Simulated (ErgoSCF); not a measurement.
# BHBr (SMILES [BH]Br) at 3 levels

We compute a comparison of 3 runs (UHF/def2-SVP, UBP86/3-21G, UPBE0/def2-SVP) of BHBr. 

The calculation is run with ErgoSCF 3.8.

1 further run of the same task is left out (it didn't finish).

## 1. The structure to begin with

The species is BHBr (3 atoms), meant as a doublet with charge 0. As SMILES, `[BH]Br`. The coordinates come from a PBE0-D4/def2-TZVP relaxation.

Bond lengths: B1–Br2 1.868 Å, B1–H3 1.193 Å. Angles: Br2–B1–H3 123.6°.

## 2. A single-point energy at UHF/def2-SVP (run 1)

Contents of input.xyz:

```xyz
3
BBrH
B     -0.094500    -0.523000    -0.115700
Br     1.181000     0.563200     0.709800
H     -1.097400    -0.105000    -0.607300
```

Contents of input.ego:

```
set_nthreads(1)
molecule "input.xyz"
scf.output_mulliken_pop = 1
scf.use_diagonalization = 1
scf.max_number_of_iterations = 120
basis = "def2-SVP"
tmpdir = "."
spin_polarization = 1
run "HF"
```

The basis set def2-SVP is read from a file made from the Basis Set Exchange's data (not shown).

Run with:

```sh
$ ergo input.ego
```

Standard output:

```text
[...]
INSC SCF_general constructor, number of basis functions: 51
[...]
INSC Energy   1 =      -1502.26331054840
[...]
INDE E_LUMO =          0.08372258092
[...]
INSC Energy  19 =      -2597.30589983836  ( diff     -0.000000000022283 )
[...]
RESC CONVERGED after  19 iterations.
RESC FINAL ENERGY:      -2597.30589983836
RESC FINAL <S2> =          0.75465357790
[...]
INSC SCF: dipole_moment_x [atomic units] =      -0.19984663
INSC SCF: dipole_moment_y [atomic units] =       0.03075725
INSC SCF: dipole_moment_z [atomic units] =      -0.10446434
[...]
```

Run time: 21 s. Hardware: 1 thread of Arm Neoverse V1, shared host; peak memory 0.26 GiB.

## 3. A single-point energy at UBP86/3-21G (run 2)

Contents of run.inp:

```
# single point, BBrH
set_nthreads(1)
molecule_inline Angstrom
B  -0.094500 -0.523000 -0.115700
Br 1.181000 0.563200 0.709800
H  -1.097400 -0.105000 -0.607300
EOF
XC.sparse_mode = 0
scf.max_number_of_iterations = 120
spin_polarization = 1
scf.output_mulliken_pop = 1
scf.use_diagonalization = 1
XC.angint = 41
XC.radint = 1e-11
basis = "3-21G"
charge = 0
tmpdir = "."
run "BP86"
```

The basis set 3-21G is read from a file made from the Basis Set Exchange's data (not shown).

Run with:

```sh
$ ergo < run.inp
```

Standard output:

```text
[...]
INDF Weighted mixed functional:
[...]
INSC Energy   1 =      -2015.00449472523
[...]
INDE E_LUMO =         -0.09106332952
[...]
INSC Energy  30 =      -2587.26473459970  ( diff     -0.000000000004547 )
[...]
RESC CONVERGED after  30 iterations.
RESC FINAL ENERGY:      -2587.26473459970
RESC FINAL <S2> =          0.75247953635
[...]
INSC SCF: dipole_moment_x [atomic units] =      -0.04479273
INSC SCF: dipole_moment_y [atomic units] =       0.28179137
INSC SCF: dipole_moment_z [atomic units] =       0.01061663
[...]
```

Wall time 6.3 s (1 thread of Arm Neoverse V1, shared host); peak memory 0.26 GiB.

## 4. The energy at UPBE0/def2-SVP (run 3)

Contents of run.inp:

```
set_nthreads(1)
molecule_inline Angstrom
B  -0.094500 -0.523000 -0.115700
Br 1.181000 0.563200 0.709800
H  -1.097400 -0.105000 -0.607300
EOF
XC.angint = 41
spin_polarization = 1
XC.sparse_mode = 0
tmpdir = "."
scf.output_mulliken_pop = 1
scf.max_number_of_iterations = 120
XC.radint = 1e-11
scf.use_diagonalization = 1
basis = "def2-SVP"
run "PBE0"
```

The basis set def2-SVP is read from a file made from the Basis Set Exchange's data (not shown).

Run with:

```sh
$ ergo run.inp
```

Standard output:

```text
[...]
INDF Weighted mixed functional:
[...]
INSC Energy   1 =      -1514.45119470475
[...]
INDE E_LUMO =         -0.05768514296
[...]
INSC Energy  18 =      -2598.87719819586  ( diff      0.000000000000000 )
[...]
RESC CONVERGED after  18 iterations.
RESC FINAL ENERGY:      -2598.87719819586
RESC FINAL <S2> =          0.75271672944
[...]
INSC SCF: dipole_moment_x [atomic units] =      -0.07482299
INSC SCF: dipole_moment_y [atomic units] =       0.20556014
INSC SCF: dipole_moment_z [atomic units] =      -0.01508992
[...]
```

Wall time 23 s (1 thread of Arm Neoverse V1, shared host); peak memory 0.26 GiB.

## 5. The series

| run | level | integration grid | radint | energy (Eh) | dipole moment (D) | ⟨S²⟩ | wall time |
| --- | --- | --- | --- | --- | --- | --- | --- |
| 1 | UHF/def2-SVP | – | – | -2597.305900 | 0.58 | 0.755 | 21 s |
| 2 | UBP86/3-21G | Turbo | 1e-11 | -2587.264735 | 0.73 | 0.752 | 6.3 s |
| 3 | UPBE0/def2-SVP | Turbo | 1e-11 | -2598.877198 | 0.56 | 0.753 | 23 s |

## 6. What came out

```
            quantity           value
 run 3: total energy  -2598.87720 Eh
run 3: dipole moment          0.56 D
         run 3: ⟨S²⟩           0.753
```

What this shows: The dipole moment (its size) runs from 0.56 D (UPBE0/def2-SVP) to 0.73 D (UBP86/3-21G). The two ends differ in method and basis. Totals of different functionals can't be ranked against each other. All runs together took 50 s, the longest 23 s.
